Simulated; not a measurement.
# C: one candidate of a structure search, part 3 of 3

Where does this trial cell of C go when cell and atoms are let free?

DFT PBE, scalar-relativistic, plane waves, PAW.

## 5. Full relaxation

The end of the coarse run is made exact in the group found at a tolerance of 0.06 Å and reduced to its primitive cell.

Input file input.yaml:

```yaml
crystal:
  lattice:
    - [-3.2366802674, 3.2366802674, 1.808566754]
    - [3.2366802674, -3.2366802674, 1.808566754]
    - [3.2366802674, 3.2366802674, -1.808566754]
  atoms:
    - { symbol: C, position: [0.0, 0.0, 0.0] }
    - { symbol: C, position: [0.75, 0.25, 0.5] }
    - { symbol: C, position: [0.25, 0.75, 0.5] }
    - { symbol: C, position: [0.5, 0.5, 0.0] }
    - { symbol: C, position: [0.3927735615, 0.3927735615, 0.2855471231] }
    - { symbol: C, position: [0.1072264385, 0.1072264385, 0.7144528769] }
    - { symbol: C, position: [0.1427735615, 0.3572264385, 0.5] }
    - { symbol: C, position: [0.8572264385, 0.6427735615, 0.5] }
    - { symbol: C, position: [0.3572264385, 0.8572264385, 0.2144528769] }
    - { symbol: C, position: [0.6427735615, 0.1427735615, 0.7855471231] }
    - { symbol: C, position: [0.6072264385, 0.8927735615, 0.0] }
    - { symbol: C, position: [0.8927735615, 0.6072264385, 0.0] }
basis:
  ecutwfc: 420
kpoints:
  mp_grid: { grid: [12, 12, 12] }
hamiltonian:
  xc: pbe
scf:
  occupations: { method: gaussian, width: 0.02 }
output:
  forces: true
  stress: true
  eigenvalues: true
  write_density: true
  write_potential: true
  elf: true
  volumetric_format: npy
relax:
  adjacent_minimum: "off"
  f_tol: 0.01
  max_steps: 80
  cell: { stress_tol: 0.05 }
```

The run is started by

```sh
dft run input.yaml --threads 1 --pin off --max-ram 2560MiB --backend cpu --events-out ev --progress --plain --runs-dir out
```

Output:

```text
Warning: RAYON_NUM_THREADS=1 ignored (pool sized by the plan → 1); use --threads N
Engine: dft, aarch64-unknown-linux-gnu
Pseudopotentials: kind: paw
Pseudopotential: C, paw, valence charge 4, recommended cutoff 420 eV (normal), C.paw
Functional definition: PBE
  parameter kappa = 0.804
  parameter beta = 0.06672455060314922
  exchange = pbe_x(kappa = kappa, mu = beta*pi^2/3)
  correlation = pbe_c(beta = beta)
Crystal: 12 atoms, lattice volume = 75.787 Å³
Basis set: ecut = 420 eV, 1471 PW (Γ), exchange–correlation on 72×72×72 points (8 copies of the dense FFT grid, shifted against one another)
Bands: 36, of which v1, the nominal top of the filled ones, is band 24 counted from 1 (23 counted from 0)
Symmetry: 16 space group operations
Space group: I41/acd (ITA 142), of the structure as read, at distance tolerance 4.2e-5 Å
k-points: 163 of 1728
Non-local potential: C, projectors of the file, l = 0: 2, l = 1: 2, l = 2: 1
PAW form: soft (Blöchl's): semilocal exchange-correlation on the pseudo side does not see the compensation charge
PAW one-centre angular grid: C, 110 points (default); XC on 64 Gauss nodes
Initial density: superposition of atomic densities (neutral atoms: chi_scale 0, normalization atom), corrected by the library's trained network
Initial wavefunctions: pseudopotential atomic-orbital guess
Functional: x = pbe(κ = 0.804, μ = 0.2195149727645171), c = pbe(β = 0.06672455060314922)
SCF iter   1: F=—  HF=-2986.251698 eV  |F-HF|=—  |Δ(HF+E_count)|=         —  Δρ=1.89e-2  dr2=2.20e-1  ethr=1.77e-3  ⟨swp⟩=6.2  Hψ=25461  notcnv=0  defer=210
preconditioner: auto → none  [insulator: Δε(μ)=0.600 eV  Ē_g=14.044 eV  σ=0.020 eV  W_gap=1.00  n_scr=16 (ndim 8)  ℏωp=29.6 eV  f_vac=0.000  D(μ)=0.00/eV (n_scr^D=0)  ε∞_Penn≈5.4]
SCF iter   2: F=—  HF=-2986.207383 eV  |F-HF|=—  |Δ(HF+E_count)|=   4.43e-2  Δρ=7.27e-3  dr2=1.70e-2  ethr=4.59e-4  ⟨swp⟩=2.8  Hψ=10159  notcnv=0  defer=956
SCF iter   3: F=—  HF=-2986.207240 eV  |F-HF|=—  |Δ(HF+E_count)|=   1.43e-4  Δρ=1.75e-3  dr2=6.93e-4  ethr=3.54e-5  ⟨swp⟩=2.8  Hψ=9547  notcnv=0  defer=956
SCF iter   4: F=—  HF=-2986.207496 eV  |F-HF|=—  |Δ(HF+E_count)|=   2.56e-4  Δρ=1.09e-4  dr2=3.06e-6  ethr=1.44e-6  ⟨swp⟩=2.2  Hψ=8574  notcnv=0  defer=956
SCF iter   5: F=—  HF=-2986.207481 eV  |F-HF|=—  |Δ(HF+E_count)|=   1.45e-5  Δρ=1.30e-5  dr2=8.24e-8  ethr=6.37e-9  ⟨swp⟩=2.3  Hψ=8344  notcnv=0  defer=956
SCF iter   6: F=-2986.207481 eV  HF=-2986.207481 eV  |F-HF|=2.72e-9  |Δ(HF+E_count)|=   1.73e-8  Δρ=2.54e-6  dr2=1.89e-9  ethr=1.72e-10  ⟨swp⟩=13.1  Hψ=39525  notcnv=0
SCF 1 converged in 6 iterations: F = -2986.207481 eV  dr2 = 1.89e-9
relax step   1: F+E_penalty+E_count = -2986.20748135 eV  Δ(F+E_penalty+E_count) = +0.000e0 eV  max|allowed force component| = 3.091e-3 eV/Å  Δτ_max = 0.0000 Å  P = +0.034 GPa  Ω = 75.787 Å³  (6 SCF iters, dr2 threshold 1.00e-7 eV, accepted)
Initial density: handed on by an earlier stage of this run
Initial wavefunctions: pseudopotential atomic-orbital guess (no wavefunctions were taken with the density)
iter 1 solved again at ethr=2.85e-8 eV; its pass at ethr=3.10e-3 eV (dr2=1.37e-5 eV) is discarded
SCF iter   1: F=—  HF=-2986.207499 eV  |F-HF|=—  |Δ(HF+E_count)|=         —  Δρ=2.56e-6  dr2=1.94e-9  ethr=2.85e-8  ⟨swp⟩=3.8  Hψ=44225  notcnv=0
preconditioner: auto → none  [insulator: Δε(μ)=0.485 eV  Ē_g=14.048 eV  σ=0.020 eV  W_gap=1.00  n_scr=16 (ndim 8)  ℏωp=29.6 eV  f_vac=0.000  D(μ)=0.00/eV (n_scr^D=0)  ε∞_Penn≈5.4]
SCF iter   2: F=—  HF=-2986.207481 eV  |F-HF|=—  |Δ(HF+E_count)|=   1.76e-5  Δρ=1.30e-6  dr2=4.74e-10  ethr=4.04e-12  ⟨swp⟩=3.0  Hψ=11820  notcnv=0
iter 3 did not close the SCF: its close was put off for the readings that it lacked (scf_convergence_deferred on its scf_iter line)
SCF iter   3: F=-2986.207481 eV  HF=-2986.207481 eV  |F-HF|=1.82e-12  |Δ(HF+E_count)|=  9.40e-10  Δρ=1.86e-7  dr2=1.82e-11  ethr=1.00e-12  ⟨swp⟩=2.0  Hψ=9779  notcnv=0
iter 4 did not close the SCF: its close was put off for the readings that it lacked (scf_convergence_deferred on its scf_iter line)
SCF iter   4: F=-2986.207481 eV  HF=-2986.207481 eV  |F-HF|=1.82e-12  |Δ(HF+E_count)|=  5.46e-12  Δρ=5.89e-8  dr2=1.14e-12  ethr=1.00e-12  ⟨swp⟩=1.0  Hψ=5868  notcnv=0
iter 5 did not close the SCF: its close was put off for the readings that it lacked (scf_convergence_deferred on its scf_iter line)
SCF iter   5: F=-2986.207481 eV  HF=-2986.207481 eV  |F-HF|=9.09e-13  |Δ(HF+E_count)|=  1.36e-12  Δρ=1.33e-8  dr2=6.47e-14  ethr=1.00e-12  ⟨swp⟩=1.0  Hψ=5868  notcnv=0
iter 6 did not close the SCF: its close was put off for the readings that it lacked (scf_convergence_deferred on its scf_iter line)
SCF iter   6: F=-2986.207481 eV  HF=-2986.207481 eV  |F-HF|=9.09e-13  |Δ(HF+E_count)|=  4.55e-13  Δρ=2.65e-9  dr2=7.09e-15  ethr=1.00e-12  ⟨swp⟩=1.0  Hψ=5868  notcnv=0
SCF iter   7: F=-2986.207481 eV  HF=-2986.207481 eV  |F-HF|=0.00e0  |Δ(HF+E_count)|=    0.00e0  Δρ=7.43e-10  dr2=1.63e-16  ethr=1.00e-12  ⟨swp⟩=2.0  Hψ=16217  notcnv=0
SCF 2 converged in 7 iterations: F = -2986.207481 eV  dr2 = 1.63e-16
relax step   2: F+E_penalty+E_count = -2986.20748135 eV  Δ(F+E_penalty+E_count) = -3.765e-10 eV  max|allowed force component| = 3.092e-3 eV/Å  Δτ_max = 0.0000 Å  P = +0.034 GPa  Ω = 75.787 Å³  stress off target by 4.79e-2 GPa  SCF on the basis re-selected at this cell (its energy is not comparable with the rows above)  (7 SCF iters)
basis re-selected at this cell: Δ(F+E_penalty+E_count) = -3.765e-10 eV, ΔP = +0.000 GPa vs the last step (what re-selecting the basis moved, of the pressure what is left beyond the Pulay correction that the steps carried, after the strain that the cell walked since its last selection, with what the two solves' SCF thresholds leave and, on support functions, any second-order correction that the steps lacked; it is no measure of the basis error at this ecutwfc). This SCF's stress stands 4.79e-2 GPa from its target on what of the cell is left free (relax.cell.stress_tol is 5.00e-2 GPa) and its largest allowed force component is 3.09e-3 eV/Å (relax.f_tol is 1.00e-2 eV/Å): within both
SCF converged after 7 iterations
Free energy (F): -2986.207481 eV
Harris-Foulkes:  -2986.207481 eV  (|F-HF|=0.00e0)
Internal energy: -2986.207481 eV  (E = F + TS)
E sigma→0 (E₀):  -2986.207481 eV
Fermi energy:    12.993443 eV
--- Per-component energies (eV) ---
  E_band       = 156.229264
  E_kinetic    = 1073.694907
  E_local      = -838.650923  (includes V_loc(G=0)·N_el)
  E_nonlocal   = 319.700609
  E_hartree    = 193.600514
  E_xc         = -574.286149
  E_vxc        = -712.230302  (∫ρ·V_xc dr)
  E_paw        = -1185.543402  (= ΣΔE_a)
  E_vpaw       = -73.486149  (= ΣTr[D̂ρ^β])
  E_aug_tail   = 0.000092  (compensation charges beyond the density's cutoff)
  E_ewald      = -1974.723131
  E_smearing   = -0.000000  (= −TS)
  E_closure    = -0.000000  (closes the sum)
  Σ components = -2986.207481   (vs F -2986.207481, Δ=0.00e0)
--- Forces (eV/Å), atoms counted from 1 ---
  atom   1  C     -0.00000000     0.00000000     0.00000000
  atom   2  C      0.00000000    -0.00000000    -0.00000000
  atom   3  C     -0.00000000    -0.00000000    -0.00000000
  atom   4  C     -0.00000000    -0.00000000     0.00000000
  atom   5  C     -0.00309164    -0.00309164     0.00000000
  atom   6  C      0.00309164     0.00309164    -0.00000000
  atom   7  C      0.00309164    -0.00309164     0.00000000
  atom   8  C     -0.00309164     0.00309164     0.00000000
  atom   9  C      0.00309164     0.00309164    -0.00000000
  atom  10  C     -0.00309164    -0.00309164     0.00000000
  atom  11  C     -0.00309164     0.00309164    -0.00000000
  atom  12  C      0.00309164    -0.00309164    -0.00000000
  max |Σ_I F_I| component: 4.51e-17 eV/Å
--- Stress (GPa, compression-positive) ---
        0.047862       0.000000       0.000000
        0.000000       0.047862      -0.000000
        0.000000       0.000000       0.007630
  P = ⅓ Tr σ = 0.0345 GPa (0.345 kbar)
--- Band table (eV; the first three rows and the last of 163) ---
  k-point 0: bands = ["-9.5090", "-6.8539", "-2.8665", "-2.6314", "-2.6314", "-0.9901", "0.3542", "0.3542", "0.4108", "0.4679", "1.6845", "2.1730", "4.4658", "4.4658", "4.7585", "4.7585", "5.0083", "10.3388", "10.3388", "10.7924", "10.7924", "11.4176", "12.6911", "12.7519", "13.6489", "13.6489", "15.3890", "15.3988", "15.3988", "15.8073", "18.2188", "18.2188", "18.8704", "19.8686", "20.1798", "20.1915"]
  k-point 1: bands = ["-9.4762", "-6.9153", "-3.1227", "-2.5985", "-2.3138", "-1.0279", "-0.2224", "0.2499", "0.4935", "1.1025", "1.6652", "2.1695", "4.3833", "4.4600", "4.7779", "4.8341", "5.2799", "10.2144", "10.2407", "10.6490", "10.7238", "11.2251", "12.5941", "12.6014", "13.6270", "13.9893", "15.0931", "15.2773", "15.6107", "15.9698", "18.2203", "18.3936", "18.9371", "19.8887", "19.9867", "20.4523"]
  k-point 2: bands = ["-9.3785", "-7.0933", "-3.3487", "-2.5003", "-1.9243", "-1.2088", "-0.6957", "-0.0188", "0.7543", "1.6177", "1.8165", "2.1138", "4.4250", "4.4304", "4.8267", "5.0468", "5.7981", "9.8805", "9.9155", "10.2581", "10.5062", "10.7926", "12.3986", "12.4784", "13.5675", "14.5521", "14.6085", "15.1948", "15.9688", "16.1007", "18.3092", "18.8548", "18.9642", "19.6316", "19.8420", "20.1504"]
  k-point 162: bands = ["-8.0297", "-8.0297", "-4.8827", "-4.8827", "-1.6946", "-1.6946", "1.6041", "1.6041", "1.9919", "1.9919", "4.0481", "4.0481", "4.0749", "4.0749", "5.8847", "5.8847", "6.6854", "6.6854", "6.8328", "6.8328", "10.0922", "10.0922", "11.3405", "11.3405", "13.6140", "13.6140", "14.3085", "14.3085", "17.7728", "17.7728", "18.1617", "18.1617", "18.7863", "18.7863", "20.2532", "20.2532"]
--- Relaxed structure (1 steps of the walk, 1 accepted, 1 SCFs on fresh bases) ---
  F+E_penalty+E_count = -2986.20748135 eV   max|allowed force component| = 3.092e-3 eV/Å   (the final SCF, on the basis selected at the relaxed cell)
  cell:  # Å, volume = 75.7869 Å³
    - [-3.2366802674, 3.2366802674, 1.808566754]
    - [3.2366802674, -3.2366802674, 1.808566754]
    - [3.2366802674, 3.2366802674, -1.808566754]
  atoms:
    - { symbol: C, position: [0.0, 0.0, 0.0] }
    - { symbol: C, position: [0.7499999999999999, 0.25, 0.5] }
    - { symbol: C, position: [0.25, 0.7499999999999999, 0.5] }
    - { symbol: C, position: [0.49999999999999994, 0.49999999999999994, 0.0] }
    - { symbol: C, position: [0.392773561525, 0.392773561525, 0.28554712304999996] }
    - { symbol: C, position: [0.1072264384750001, 0.1072264384750001, 0.71445287695] }
    - { symbol: C, position: [0.14277356152499998, 0.3572264384750001, 0.5] }
    - { symbol: C, position: [0.857226438475, 0.6427735615249999, 0.5] }
    - { symbol: C, position: [0.357226438475, 0.8572264384749999, 0.21445287695000007] }
    - { symbol: C, position: [0.642773561525, 0.14277356152499998, 0.78554712305] }
    - { symbol: C, position: [0.6072264384749999, 0.8927735615249999, 0.0] }
    - { symbol: C, position: [0.8927735615249999, 0.6072264384749999, 0.0] }
```

Run time: 48 s. Hardware: 1 thread of Arm Neoverse V2, shared host; peak memory 0.58 GiB.

The steps of the relaxation:

```csv
step,energy from step 1 (eV/cell),largest force component (eV/Å),pressure (GPa),volume (Å³)
1,0.0000,0.0031,0.03,75.79
2,0.0000,0.0031,0.03,75.79
```

Step 1 is the start. Step 2 repeats the geometry before it on a plane-wave basis chosen anew for that cell, so its energy need not be comparable with the rows above.

Lengths and angles in the start's conventional setting:

|  | before | after | change |
| --- | --- | --- | --- |
| a (Å) | 6.473 | 6.473 | 0.0 % |
| b (Å) | 6.473 | 6.473 | 0.0 % |
| c (Å) | 3.617 | 3.617 | 0.0 % |
| volume (Å³/atom) | 6.32 | 6.32 | 0.0 % |
| shortest distance (Å) | 1.589 | 1.589 | 0.0 % |
| space group (0.01 Å) | I4_1/acd | I4_1/acd | same |

The run keeps the 16 symmetry operations of the start, so it could not have lowered the symmetry.

The maps below are laid out on this run's own conventional cell (a, b, c = 6.473, 6.473, 3.617 Å).

Density in a lattice plane of the grid's cell (edges 6.47 and 6.47 Å, at 0.000 of the third edge), which holds C.

Ten even steps from ' ' (0.08 e/Å³) to '@' (1.74 e/Å³):
```
@@@@**--..          ..::--++****++--::....--**@@
++++==--::..          ..--++%%@@@@##==::::--==++
::::::::::..            ::==%%@@@@%%++--::::::::
....::--::..            ..--**@@%%**--::........
  ..--++++--..            ..--++++--..          
..--**@@%%**--::............::--::..            
::==%%@@@@%%++--::::::::::::::::::..            
--++%%@@@@##==::::::==++++++==--::..          ..
--++****++--::....--**@@@@@@**--..          ..::
====--::....    ..--##@@@@@@##--..    ....::--==
--::..          ..--**@@@@@@**--....::--++****++
--..          ..::--==++++++==--::::==##@@@@%%++
::            ..::::::::::::::::::--++%%@@@@%%==
..            ..::--::............::--**%%@@**--
            ..--++++--..            ..--++++--..
..........::--**%%@@**--..            ..::--::..
::::::::::--++%%@@@@%%==::            ..::::::::
++++==--::::==##@@@@%%++--..          ..::--==++
@@@@**--....::--++****++--::..          ..--**@@
@@@@##--..    ....::--======--::....    ..--##@@
```
Columns run along the first of these edges and rows up along the second, over one cell in 24 and 20 even steps from the bottom left corner. Atoms in the plane (fractional): C at (0.00, 0.00), C at (0.50, 0.50), C at (0.36, 0.14), C at (0.64, 0.86), C at (0.86, 0.36), C at (0.14, 0.64).

ELF in the same plane.

Values, 12 rows by 12 columns:
```
0.65 0.75 0.60 0.15 0.04 0.12 0.43 0.58 0.43 0.73 0.35 0.75
0.27 0.35 0.52 0.18 0.03 0.04 0.35 0.43 0.19 0.75 0.52 0.60
0.14 0.73 0.75 0.33 0.18 0.15 0.14 0.73 0.75 0.33 0.18 0.15
0.35 0.43 0.19 0.75 0.52 0.60 0.27 0.35 0.52 0.18 0.03 0.04
0.42 0.59 0.43 0.73 0.35 0.75 0.65 0.75 0.60 0.15 0.04 0.12
0.39 0.42 0.35 0.14 0.27 0.65 0.00 0.65 0.27 0.14 0.35 0.42
0.42 0.11 0.04 0.15 0.60 0.75 0.65 0.75 0.35 0.72 0.43 0.59
0.35 0.04 0.03 0.18 0.52 0.35 0.27 0.60 0.52 0.75 0.19 0.43
0.14 0.15 0.18 0.33 0.75 0.73 0.14 0.15 0.18 0.33 0.75 0.73
0.27 0.60 0.52 0.76 0.19 0.43 0.35 0.04 0.03 0.18 0.52 0.35
0.65 0.75 0.35 0.73 0.43 0.58 0.43 0.12 0.04 0.15 0.60 0.75
0.00 0.65 0.27 0.14 0.35 0.42 0.39 0.42 0.35 0.14 0.27 0.65
```
Columns run along the first of these edges and rows up along the second, over one cell in 12 and 12 even steps from the bottom left corner. Atoms in the plane (fractional): C at (0.00, 0.00), C at (0.50, 0.50), C at (0.36, 0.14), C at (0.64, 0.86), C at (0.86, 0.36), C at (0.14, 0.64).

Both are smooth fields of the valence electrons: close to the nuclei they are not physical.

The highest ELF values outside the cores: 0.92 on the C–C line, 0.8 Å from C.

## 6. Variant: mixing.algorithm broyden, mixing.beta 0.05

Input file input.yaml:

```yaml
crystal:
  lattice:
    - [-3.2366802674, 3.2366802674, 1.808566754]
    - [3.2366802674, -3.2366802674, 1.808566754]
    - [3.2366802674, 3.2366802674, -1.808566754]
  atoms:
    - { symbol: C, position: [0.0, 0.0, 0.0] }
    - { symbol: C, position: [0.75, 0.25, 0.5] }
    - { symbol: C, position: [0.25, 0.75, 0.5] }
    - { symbol: C, position: [0.5, 0.5, 0.0] }
    - { symbol: C, position: [0.3927735615, 0.3927735615, 0.285547123] }
    - { symbol: C, position: [0.1072264385, 0.1072264385, 0.714452877] }
    - { symbol: C, position: [0.1427735615, 0.3572264385, 0.5] }
    - { symbol: C, position: [0.8572264385, 0.6427735615, 0.5] }
    - { symbol: C, position: [0.3572264385, 0.8572264385, 0.214452877] }
    - { symbol: C, position: [0.6427735615, 0.1427735615, 0.785547123] }
    - { symbol: C, position: [0.6072264385, 0.8927735615, 0.0] }
    - { symbol: C, position: [0.8927735615, 0.6072264385, 0.0] }
basis:
  ecutwfc: 420
kpoints:
  mp_grid: { grid: [12, 12, 12] }
hamiltonian:
  xc: pbe
scf:
  occupations: { method: gaussian, width: 0.02 }
  mixing: { algorithm: broyden, beta: 0.05 }
output:
  forces: true
  eigenvalues: true
  stress: true
```

The run is started by

```sh
dft run input.yaml --threads 1 --pin off --max-ram 2560MiB --backend cpu --events-out ev --progress --plain --runs-dir out
```

Output, cut to the lines that bear on the results:

```text
Warning: RAYON_NUM_THREADS=1 ignored (pool sized by the plan → 1); use --threads N
[...]
[... 3 set-up lines as earlier in the session ...]
[...]
Crystal: 12 atoms, lattice volume = 75.787 Å³
Basis set: ecut = 420 eV, 1471 PW (Γ), exchange–correlation on 72×72×72 points (8 copies of the dense FFT grid, shifted against one another)
[...]
  atom   5  C     -0.00300103    -0.00300103    -0.00000000
  atom   6  C      0.00300103     0.00300103     0.00000000
  atom   7  C      0.00300103    -0.00300103     0.00000000
  atom   8  C     -0.00300103     0.00300103     0.00000000
[...]
--- Stress (GPa, compression-positive) ---
        0.047742       0.000000       0.000000
        0.000000       0.047742       0.000000
        0.000000      -0.000000       0.006761
  P = ⅓ Tr σ = 0.0341 GPa (0.341 kbar)
--- Band table (eV; the first three rows and the last of 163) ---
[...]
```

Wall time 29 s (1 thread of Arm Neoverse V2, shared host); peak memory 0.54 GiB.

```tsv
run	ending	energy change	pressure (GPa)	gap (eV)	force (eV/Å)	cycles	time
step 5	converged	0	0.0	0.48	0.00	-	48 s
variant	converged	0.0 meV/atom	0.0	0.48	0.00	11	29 s
```

With the changed mixing the energy agrees within 0.5 meV/atom.

## 7. Summary of results

What follows sums up all 3 parts. Changes of volume or cell count from the first structure of part 1.

```
                              quantity                                                                      value
symmetry at the end (tolerance 0.02 Å)                                             space group I4_1/acd (No. 142)
                     conventional cell  a = 6.473 Å, b = 6.473 Å, c = 3.617 Å, α = 90.00°, β = 90.00°, γ = 90.00°
                                volume                                                               6.32 Å³/atom
        energy over the standard state                                                              +2.09 eV/atom
                       gap on the mesh                                                                    0.48 eV
```

What this shows: The space group I4_1/acd (No. 142) is kept, and the volume per atom grows by 21.9 % from the first guess. It lies above the element's standard state, so it is metastable at best. No finished test with a distortion of lower symmetry is shown, so the end may be a saddle point. Other magnetic orders were not searched.
